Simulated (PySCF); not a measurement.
# C4H9Br: NMR shieldings, spin-spin couplings, relativistic core levels

Aim: compute the NMR shieldings, spin-spin couplings, relativistic core levels of C4H9Br (`CC(C)(C)Br`).

Computed with PySCF 2.14.0 and routines of our own; the level stands in each step. Atoms count from 0.

## 1. The starting structure

14 atoms, charge 0, multiplicity 1; geometry from: GFN2-xTB.

## 2. Relaxing the molecule at PBE0-D3(BJ)/def2-SVP

Job settings and geometry (Å):

```
{"job": {"xc": "PBE0", "basis": "def2-SVP", "d3": "d3bj", "grid": 1, "maxiter": 30, "shake": 0.01, "kind": "geom"}, "charge": 0, "multiplicity": 1}
C     -0.628500     1.248060    -0.289190
C      0.140070     0.096460     0.252900
C      1.199780    -0.358740    -0.725200
C     -0.723080    -1.042750     0.675730
Br     1.080530     0.742160     1.895670
H     -1.181850     0.972410    -1.197620
H     -1.369740     1.619170     0.435080
H      0.024440     2.109200    -0.548860
H      1.812240    -1.155310    -0.267200
H      0.751340    -0.724000    -1.621170
H      1.877520     0.462350    -0.963660
H     -1.285850    -1.429520    -0.180930
H     -1.513500    -0.702080     1.406110
H     -0.190560    -1.852490     1.120580
```

The run is started by

```bash
> OMP_NUM_THREADS=1 python heavy_run.py task.json out
```

One launch serves the whole session: the jobs run in the order shown.

Standard output:

```text
step   0  E = -2731.10213167  max force = 0.040707
step   1  E = -2731.10604191  max force = 0.007210
step   2  E = -2731.10622892  max force = 0.001125
step   3  E = -2731.10625121  max force = 0.000298
step   4  E = -2731.10625912  max force = 0.000433
optimisation converged
```

It took 38 s on 1 thread of Arm Neoverse V1, shared host; peak memory 0.53 GiB.

Relaxation path:

```
step  energy from step 0 (eV)  largest force component (eV/Å)
   0                   0.0000                          2.0932
   1                  -0.1064                          0.3708
   2                  -0.1115                          0.0578
   3                  -0.1121                          0.0153
   4                  -0.1123                          0.0223
```

Distances of close pairs at the start and the end, largest changes first:

```
  bond  before (Å)  after (Å)  change (Å)
 C2–H9       1.066      1.103      +0.036
C3–H13       1.066      1.099      +0.032
 C0–C1       1.487      1.518      +0.031
C3–H12       1.129      1.099      -0.030
 C1–C3       1.491      1.518      +0.028
 C0–H7       1.111      1.099      -0.012
C2–H10       1.091      1.099      +0.008
C3–H11       1.096      1.103      +0.008
```

The next job starts from the end point, and lists it.

```
                         at the end point                value
  point group (found at 0.08 Å tolerance)                  C3v
rotational constants (GHz, main isotopes)  4.546, 2.042, 2.042
                        dipole moment (D)                 2.23
```

## 3. NMR shieldings: PBE0/pcJ-1 Br:dyall-v2z, spin–orbit

Job settings and geometry (Å):

```
{"job": {"kind": "hnmr", "xc": "PBE0", "basis": {"default": "pcJ-1", "Br": "dyall-v2z"}, "rel": "so"}, "charge": 0, "multiplicity": 1}
C     -0.780475     1.167632    -0.425930
C     -0.004221    -0.009687     0.136293
C      1.039030    -0.517269    -0.843711
C     -0.925154    -1.122533     0.604134
Br     0.975376     0.651649     1.743174
H     -1.343509     0.839208    -1.316041
H     -1.497193     1.561078     0.308895
H     -0.107491     1.983560    -0.725253
H      1.624685    -1.341193    -0.411979
H      0.532529    -0.890451    -1.749430
H      1.731354     0.282999    -1.141164
H     -1.501467    -1.501607    -0.257048
H     -1.636484    -0.762036     1.360538
H     -0.355180    -1.958757     1.032218
```

With the program's defaults for keys left out, this is: PBE0/pcJ-1 Br:dyall-v2z GIAO NMR shielding, X2C with spin-orbit coupling, screened-nuclear two-electron part, Gaussian nuclei, gas phase.

Standard output:

```text
spin-free SCF
coarse grid: 50304 points
cycle   1  E = -2763.7068336585  dE =  1.160e-01  |g| = 4.255e-01  |ddm| = 2.749e+00
cycle   2  E = -2763.7075795672  dE = -7.459e-04  |g| = 4.023e-01  |ddm| = 6.517e-01
cycle   3  E = -2763.7446993054  dE = -3.712e-02  |g| = 6.293e-02  |ddm| = 3.074e-01
cycle   4  E = -2763.7450316664  dE = -3.324e-04  |g| = 3.550e-02  |ddm| = 6.264e-02
cycle   5  E = -2763.7452747666  dE = -2.431e-04  |g| = 9.110e-03  |ddm| = 3.807e-02
cycle   6  E = -2763.7452969265  dE = -2.216e-05  |g| = 7.519e-04  |ddm| = 1.121e-02
cycle   7  E = -2763.7452970204  dE = -9.394e-08  |g| = 4.153e-04  |ddm| = 1.261e-03
final grid: 106256 points
cycle   8  E = -2763.7454446690  dE = -1.639e-07  |g| = 7.125e-04  |ddm| = 2.067e-03
cycle   9  E = -2763.7454446637  dE =  5.223e-09  |g| = 5.373e-04  |ddm| = 7.656e-04
cycle  10  E = -2763.7454446931  dE = -2.938e-08  |g| = 1.462e-04  |ddm| = 4.511e-04
cycle  11  E = -2763.7454446954  dE = -2.232e-09  |g| = 6.025e-05  |ddm| = 1.384e-04
converged SCF energy = -2763.7454446954
two-component SCF
cycle   1  E = -2763.6786314376  dE = -2.764e+03  |FDS-SDF| = 2.194e+01
cycle   2  E = -2763.8233433257  dE = -1.447e-01  |FDS-SDF| = 9.655e-02
cycle   3  E = -2763.8234771090  dE = -1.338e-04  |FDS-SDF| = 4.088e-03
cycle   4  E = -2763.8234876841  dE = -1.058e-05  |FDS-SDF| = 1.989e-03
cycle   5  E = -2763.8234891495  dE = -1.465e-06  |FDS-SDF| = 1.019e-03
cycle   6  E = -2763.8234898112  dE = -6.617e-07  |FDS-SDF| = 2.241e-04
cycle   7  E = -2763.8234898356  dE = -2.435e-08  |FDS-SDF| = 1.562e-04
cycle   8  E = -2763.8234898429  dE = -7.296e-09  |FDS-SDF| = 1.205e-05
converged, E = -2763.8234898429

Field gradients (au) and densities at the nuclei (bohr^-3)
atom        Vxx        Vyy        Vzz        centre      nuclear mean
  0 C     -0.0285    -0.0537     0.0822        125.747        125.744
  1 C     -0.2247    -0.2248     0.4496        125.806        125.804
  2 C     -0.0286    -0.0537     0.0823        125.747        125.744
  3 C     -0.0284    -0.0540     0.0823        125.747        125.744
  4 Br    -3.7487    -3.7499     7.4985      40817.419      40757.667
  5 H     -0.1338    -0.1461     0.2799          0.471          0.471
  6 H     -0.1366    -0.1475     0.2841          0.473          0.473
  7 H     -0.1367    -0.1476     0.2843          0.473          0.473
  8 H     -0.1367    -0.1476     0.2843          0.473          0.473
  9 H     -0.1342    -0.1465     0.2807          0.472          0.472
 10 H     -0.1367    -0.1476     0.2843          0.473          0.473
 11 H     -0.1337    -0.1460     0.2797          0.471          0.471
 12 H     -0.1368    -0.1476     0.2844          0.473          0.473
 13 H     -0.1370    -0.1480     0.2850          0.473          0.473
without picture change
  4 Br                           7.7509                     66240.748

Core orbital energies (eV)
atom   shell        mean    spread
  4 Br 1s       -13363.971   0.000
  4 Br 2s        -1753.300   0.000
  4 Br 3s         -246.310   0.000
  4 Br 4s          -21.569   0.000
  4 Br 2p1/2     -1576.921   0.000
  4 Br 2p3/2     -1529.570   0.065
  4 Br 3p1/2      -184.605   0.000
  4 Br 3p3/2      -177.664   0.215
  4 Br 3d3/2       -70.678   0.241
  4 Br 3d5/2       -69.589   0.323

Shielding tensors (ppm)
atom      isotropic    diamagn.    paramagn.     s11        s22        s33       span
  0 C       147.16      246.54      -99.39     124.95     135.50     181.02      56.07
  1 C       124.11      238.95     -114.84     104.33     104.50     163.51      59.18
  2 C       147.09      246.60      -99.51     125.59     134.74     180.94      55.35
  3 C       147.14      246.49      -99.35     125.18     135.24     181.01      55.82
  4 Br     2216.83     2988.26     -771.43    1716.09    1730.78    3203.62    1487.53
  5 H        30.04       29.78        0.26      25.76      27.39      36.98      11.22
  6 H        29.42       29.70       -0.28      25.48      27.67      35.12       9.64
  7 H        29.44       29.61       -0.18      25.53      27.66      35.12       9.60
  8 H        29.45       29.72       -0.28      25.54      27.66      35.14       9.60
  9 H        30.04       29.83        0.21      25.78      27.38      36.95      11.17
 10 H        29.44       29.64       -0.20      25.52      27.66      35.14       9.62
 11 H        30.04       29.68        0.35      25.77      27.38      36.96      11.20
 12 H        29.43       29.63       -0.21      25.44      27.71      35.13       9.69
 13 H        29.45       29.62       -0.17      25.59      27.63      35.14       9.54
```

Wall time 3.6 min (1 thread of Arm Neoverse V1, shared host); peak memory 1.6 GiB.

Key values:

```
                       quantity       value
energy from spin-orbit coupling  -0.0780 Eh
```

## 4. Spin-spin couplings: PBE0/pcJ-1 Br:dyall-v2z, spin–orbit

The job, as its differences from that of step 3:

```diff
@@ -1,2 +1,2 @@
-{"job": {"kind": "hnmr", "xc": "PBE0", "basis": {"default": "pcJ-1", "Br": "dyall-v2z"}, "rel": "so"}, "charge": 0, "multiplicity": 1}
+{"job": {"kind": "hj", "xc": "PBE0", "basis": {"default": "pcJ-1", "Br": "dyall-v2z"}, "rel": "so", "atoms": [4]}, "charge": 0, "multiplicity": 1}
 C     -0.780475     1.167632    -0.425930
```

With the program's defaults for keys left out, this is: PBE0/pcJ-1 Br:dyall-v2z indirect spin-spin coupling, X2C with spin-orbit coupling, screened-nuclear two-electron part, Gaussian nuclei, gas phase.

Standard output:

```text
spin-free SCF
coarse grid: 50304 points
cycle   1  E = -2763.7068336585  dE =  1.160e-01  |g| = 4.255e-01  |ddm| = 2.749e+00
cycle   2  E = -2763.7075795672  dE = -7.459e-04  |g| = 4.023e-01  |ddm| = 6.517e-01
cycle   3  E = -2763.7446993054  dE = -3.712e-02  |g| = 6.293e-02  |ddm| = 3.074e-01
cycle   4  E = -2763.7450316664  dE = -3.324e-04  |g| = 3.550e-02  |ddm| = 6.264e-02
cycle   5  E = -2763.7452747666  dE = -2.431e-04  |g| = 9.110e-03  |ddm| = 3.807e-02
cycle   6  E = -2763.7452969265  dE = -2.216e-05  |g| = 7.519e-04  |ddm| = 1.121e-02
cycle   7  E = -2763.7452970204  dE = -9.394e-08  |g| = 4.153e-04  |ddm| = 1.261e-03
final grid: 106256 points
cycle   8  E = -2763.7454446690  dE = -1.639e-07  |g| = 7.125e-04  |ddm| = 2.067e-03
cycle   9  E = -2763.7454446637  dE =  5.223e-09  |g| = 5.373e-04  |ddm| = 7.656e-04
cycle  10  E = -2763.7454446931  dE = -2.938e-08  |g| = 1.462e-04  |ddm| = 4.511e-04
cycle  11  E = -2763.7454446954  dE = -2.232e-09  |g| = 6.025e-05  |ddm| = 1.384e-04
converged SCF energy = -2763.7454446954
two-component SCF
cycle   1  E = -2763.6786314376  dE = -2.764e+03  |FDS-SDF| = 2.194e+01
cycle   2  E = -2763.8233433257  dE = -1.447e-01  |FDS-SDF| = 9.655e-02
cycle   3  E = -2763.8234771090  dE = -1.338e-04  |FDS-SDF| = 4.088e-03
cycle   4  E = -2763.8234876841  dE = -1.058e-05  |FDS-SDF| = 1.989e-03
cycle   5  E = -2763.8234891495  dE = -1.465e-06  |FDS-SDF| = 1.019e-03
cycle   6  E = -2763.8234898112  dE = -6.617e-07  |FDS-SDF| = 2.241e-04
cycle   7  E = -2763.8234898356  dE = -2.435e-08  |FDS-SDF| = 1.562e-04
cycle   8  E = -2763.8234898429  dE = -7.296e-09  |FDS-SDF| = 1.205e-05
converged, E = -2763.8234898429

Indirect spin-spin couplings
  i        j     bonds      J/Hz   K/1e19 T2/J   anisotropy/Hz
  4  79Br   0  13C    2        9.57       12.60        29.4
  4  79Br   1  13C    1      -64.06      -84.34        66.0
  4  79Br   2  13C    2        9.58       12.61        29.1
  4  79Br   3  13C    2        9.60       12.64        29.3
  4  79Br   5   1H    3       23.96        7.93        51.7
  4  79Br   6   1H    3        4.11        1.36        10.8
  4  79Br   7   1H    3        3.87        1.28        10.5
  4  79Br   8   1H    3        3.94        1.30        10.6
  4  79Br   9   1H    3       23.99        7.94        51.7
  4  79Br  10   1H    3        4.02        1.33        10.7
  4  79Br  11   1H    3       23.99        7.95        51.7
  4  79Br  12   1H    3        4.35        1.44        11.2
  4  79Br  13   1H    3        3.64        1.20        10.1
```

Run time: 2.8 min. Hardware: 1 thread of Arm Neoverse V1, shared host; peak memory 1.3 GiB.

In short:

```
                       quantity       value
energy from spin-orbit coupling  -0.0780 Eh
```

## 5. Relativistic core levels: PBE0/pcJ-1 Br:dyall-v2z, spin–orbit

The job, as its differences from that of step 4:

```diff
@@ -1,2 +1,2 @@
-{"job": {"kind": "hj", "xc": "PBE0", "basis": {"default": "pcJ-1", "Br": "dyall-v2z"}, "rel": "so", "atoms": [4]}, "charge": 0, "multiplicity": 1}
+{"job": {"kind": "hxps", "xc": "PBE0", "basis": {"default": "pcJ-1", "Br": "dyall-v2z"}, "rel": "so", "holes": [[4, "3d"]]}, "charge": 0, "multiplicity": 1}
 C     -0.780475     1.167632    -0.425930
```

With the program's defaults for keys left out, this is: PBE0/pcJ-1 Br:dyall-v2z core ionisation, delta-SCF with one localised hole, X2C with spin-orbit coupling, screened-nuclear two-electron part, Gaussian nuclei, gas phase.

Standard output:

```text
spin-free SCF
coarse grid: 50304 points
cycle   1  E = -2763.7068336585  dE =  1.160e-01  |g| = 4.255e-01  |ddm| = 2.749e+00
cycle   2  E = -2763.7075795672  dE = -7.459e-04  |g| = 4.023e-01  |ddm| = 6.517e-01
cycle   3  E = -2763.7446993054  dE = -3.712e-02  |g| = 6.293e-02  |ddm| = 3.074e-01
cycle   4  E = -2763.7450316664  dE = -3.324e-04  |g| = 3.550e-02  |ddm| = 6.264e-02
cycle   5  E = -2763.7452747666  dE = -2.431e-04  |g| = 9.110e-03  |ddm| = 3.807e-02
cycle   6  E = -2763.7452969265  dE = -2.216e-05  |g| = 7.519e-04  |ddm| = 1.121e-02
cycle   7  E = -2763.7452970204  dE = -9.394e-08  |g| = 4.153e-04  |ddm| = 1.261e-03
final grid: 106256 points
cycle   8  E = -2763.7454446690  dE = -1.639e-07  |g| = 7.125e-04  |ddm| = 2.067e-03
cycle   9  E = -2763.7454446637  dE =  5.223e-09  |g| = 5.373e-04  |ddm| = 7.656e-04
cycle  10  E = -2763.7454446931  dE = -2.938e-08  |g| = 1.462e-04  |ddm| = 4.511e-04
cycle  11  E = -2763.7454446954  dE = -2.232e-09  |g| = 6.025e-05  |ddm| = 1.384e-04
converged SCF energy = -2763.7454446954
two-component SCF
cycle   1  E = -2763.6786314376  dE = -2.764e+03  |FDS-SDF| = 2.194e+01
cycle   2  E = -2763.8233433257  dE = -1.447e-01  |FDS-SDF| = 9.655e-02
cycle   3  E = -2763.8234771090  dE = -1.338e-04  |FDS-SDF| = 4.088e-03
cycle   4  E = -2763.8234876841  dE = -1.058e-05  |FDS-SDF| = 1.989e-03
cycle   5  E = -2763.8234891495  dE = -1.465e-06  |FDS-SDF| = 1.019e-03
cycle   6  E = -2763.8234898112  dE = -6.617e-07  |FDS-SDF| = 2.241e-04
cycle   7  E = -2763.8234898356  dE = -2.435e-08  |FDS-SDF| = 1.562e-04
cycle   8  E = -2763.8234898429  dE = -7.296e-09  |FDS-SDF| = 1.205e-05
converged, E = -2763.8234898429

Field gradients (au) and densities at the nuclei (bohr^-3)
atom        Vxx        Vyy        Vzz        centre      nuclear mean
  0 C     -0.0285    -0.0537     0.0822        125.747        125.744
  1 C     -0.2247    -0.2248     0.4496        125.806        125.804
  2 C     -0.0286    -0.0537     0.0823        125.747        125.744
  3 C     -0.0284    -0.0540     0.0823        125.747        125.744
  4 Br    -3.7487    -3.7499     7.4985      40817.419      40757.667
  5 H     -0.1338    -0.1461     0.2799          0.471          0.471
  6 H     -0.1366    -0.1475     0.2841          0.473          0.473
  7 H     -0.1367    -0.1476     0.2843          0.473          0.473
  8 H     -0.1367    -0.1476     0.2843          0.473          0.473
  9 H     -0.1342    -0.1465     0.2807          0.472          0.472
 10 H     -0.1367    -0.1476     0.2843          0.473          0.473
 11 H     -0.1337    -0.1460     0.2797          0.471          0.471
 12 H     -0.1368    -0.1476     0.2844          0.473          0.473
 13 H     -0.1370    -0.1480     0.2850          0.473          0.473
without picture change
  4 Br                           7.7509                     66240.748

Core orbital energies (eV)
atom   shell        mean    spread
  4 Br 1s       -13363.971   0.000
  4 Br 2s        -1753.300   0.000
  4 Br 3s         -246.310   0.000
  4 Br 4s          -21.569   0.000
  4 Br 2p1/2     -1576.921   0.000
  4 Br 2p3/2     -1529.570   0.065
  4 Br 3p1/2      -184.605   0.000
  4 Br 3p3/2      -177.664   0.215
  4 Br 3d3/2       -70.678   0.241
  4 Br 3d5/2       -69.589   0.323

hole in 3d5/2 of atom 4
cycle   1  E = -2760.6978094562  dE = -2.761e+03  |FDS-SDF| = 2.208e+00
cycle   2  E = -2760.8216139943  dE = -1.238e-01  |FDS-SDF| = 2.191e+00
cycle   3  E = -2761.0656982308  dE = -2.441e-01  |FDS-SDF| = 1.273e-01
cycle   4  E = -2761.0676692051  dE = -1.971e-03  |FDS-SDF| = 3.255e-02
cycle   5  E = -2761.0678922225  dE = -2.230e-04  |FDS-SDF| = 1.163e-02
cycle   6  E = -2761.0679255118  dE = -3.329e-05  |FDS-SDF| = 2.473e-03
cycle   7  E = -2761.0679267995  dE = -1.288e-06  |FDS-SDF| = 7.666e-04
cycle   8  E = -2761.0679269553  dE = -1.558e-07  |FDS-SDF| = 1.125e-04
cycle   9  E = -2761.0679269630  dE = -7.759e-09  |FDS-SDF| = 3.360e-05
converged, E = -2761.0679269630

Core binding energies (eV)
atom   line    delta-SCF   -orbital   splitting
  4 Br 3d5/2      75.091      69.59     1.089
```

Run time: 2.3 min. Hardware: 1 thread of Arm Neoverse V1, shared host; peak memory 1.5 GiB.

From this job:

```
                       quantity       value
energy from spin-orbit coupling  -0.0780 Eh
```

## 6. NMR shieldings: PBE0/pcJ-1 Br:dyall-v2z, non-relativistic

The job, as its differences from that of step 5:

```diff
@@ -1,2 +1,2 @@
-{"job": {"kind": "hxps", "xc": "PBE0", "basis": {"default": "pcJ-1", "Br": "dyall-v2z"}, "rel": "so", "holes": [[4, "3d"]]}, "charge": 0, "multiplicity": 1}
+{"job": {"kind": "hnmr", "xc": "PBE0", "basis": {"default": "pcJ-1", "Br": "dyall-v2z"}, "rel": "nr"}, "charge": 0, "multiplicity": 1}
 C     -0.780475     1.167632    -0.425930
```

With the program's defaults for keys left out, this is: PBE0/pcJ-1 Br:dyall-v2z GIAO NMR shielding, non-relativistic, Gaussian nuclei, gas phase.

Standard output:

```text
non-relativistic SCF
coarse grid: 50304 points
cycle   1  E = -2731.4791733365  dE = -2.120e+01  |g| = 2.225e+00  |ddm| = 2.817e+00
cycle   2  E = -2731.4897136741  dE = -1.054e-02  |g| = 8.910e-01  |ddm| = 5.649e-01
cycle   3  E = -2731.5244241591  dE = -3.471e-02  |g| = 3.972e-01  |ddm| = 4.014e-01
cycle   4  E = -2731.5387346713  dE = -1.431e-02  |g| = 4.018e-02  |ddm| = 1.947e-01
cycle   5  E = -2731.5391027313  dE = -3.681e-04  |g| = 8.921e-03  |ddm| = 5.304e-02
cycle   6  E = -2731.5391205891  dE = -1.786e-05  |g| = 4.497e-03  |ddm| = 1.364e-02
cycle   7  E = -2731.5391252469  dE = -4.658e-06  |g| = 2.836e-04  |ddm| = 3.934e-03
final grid: 106256 points
cycle   8  E = -2731.5391218261  dE = -1.045e-07  |g| = 3.157e-04  |ddm| = 2.041e-03
cycle   9  E = -2731.5391218156  dE =  1.050e-08  |g| = 4.012e-04  |ddm| = 6.014e-04
cycle  10  E = -2731.5391218396  dE = -2.400e-08  |g| = 5.160e-05  |ddm| = 3.503e-04
cycle  11  E = -2731.5391218402  dE = -6.403e-10  |g| = 1.003e-05  |ddm| = 5.585e-05
converged SCF energy = -2731.5391218402
check of the scalar solution
cycle   1  E = -2731.5391218402  dE = -2.732e+03  |FDS-SDF| = 1.003e-05
cycle   2  E = -2731.5391218402  dE =  2.956e-11  |FDS-SDF| = 1.255e-05
converged, E = -2731.5391218402

Field gradients (au) and densities at the nuclei (bohr^-3)
atom        Vxx        Vyy        Vzz        centre      nuclear mean
  0 C     -0.0291    -0.0539     0.0830        125.174        125.172
  1 C     -0.2259    -0.2260     0.4518        125.232        125.229
  2 C     -0.0292    -0.0540     0.0832        125.175        125.172
  3 C     -0.0290    -0.0542     0.0832        125.174        125.172
  4 Br    -3.5228    -3.5240     7.0468      29275.571      29251.743
  5 H     -0.1339    -0.1462     0.2800          0.471          0.471
  6 H     -0.1366    -0.1475     0.2842          0.473          0.473
  7 H     -0.1367    -0.1477     0.2844          0.473          0.473
  8 H     -0.1367    -0.1477     0.2844          0.473          0.473
  9 H     -0.1342    -0.1465     0.2808          0.472          0.472
 10 H     -0.1367    -0.1477     0.2844          0.473          0.473
 11 H     -0.1338    -0.1460     0.2798          0.471          0.471
 12 H     -0.1368    -0.1476     0.2844          0.473          0.473
 13 H     -0.1370    -0.1481     0.2850          0.473          0.473

Core orbital energies (eV)
atom   shell        mean    spread
  4 Br 1s       -13147.632   0.000
  4 Br 2s        -1703.134   0.000
  4 Br 3s         -237.954   0.000
  4 Br 4s          -20.921   0.000
  4 Br 2p        -1533.592   0.097
  4 Br 3p         -178.186   0.326
  4 Br 3d          -71.708   0.355

Shielding tensors (ppm)
atom      isotropic    diamagn.    paramagn.     s11        s22        s33       span
  0 C       146.58      247.44     -100.86     124.20     135.09     180.46      56.26
  1 C       112.23      239.58     -127.35      87.25      87.46     161.98      74.74
  2 C       146.51      247.49     -100.98     124.82     134.32     180.39      55.58
  3 C       146.57      247.39     -100.83     124.43     134.82     180.45      56.03
  4 Br     1912.42     3124.18    -1211.76    1383.77    1398.18    2955.31    1571.54
  5 H        30.14       29.78        0.36      26.23      27.14      37.07      10.84
  6 H        29.47       29.68       -0.21      25.72      27.72      34.97       9.25
  7 H        29.48       29.59       -0.10      25.77      27.70      34.98       9.21
  8 H        29.49       29.70       -0.20      25.78      27.71      34.99       9.22
  9 H        30.14       29.83        0.31      26.24      27.14      37.04      10.80
 10 H        29.49       29.61       -0.12      25.76      27.71      35.00       9.24
 11 H        30.14       29.69        0.45      26.23      27.13      37.05      10.82
 12 H        29.48       29.61       -0.13      25.69      27.76      34.98       9.29
 13 H        29.50       29.60       -0.10      25.83      27.67      35.00       9.17
```

It took 65 s on 1 thread of Arm Neoverse V1, shared host; peak memory 1.3 GiB.

[end of part 1 of 2]
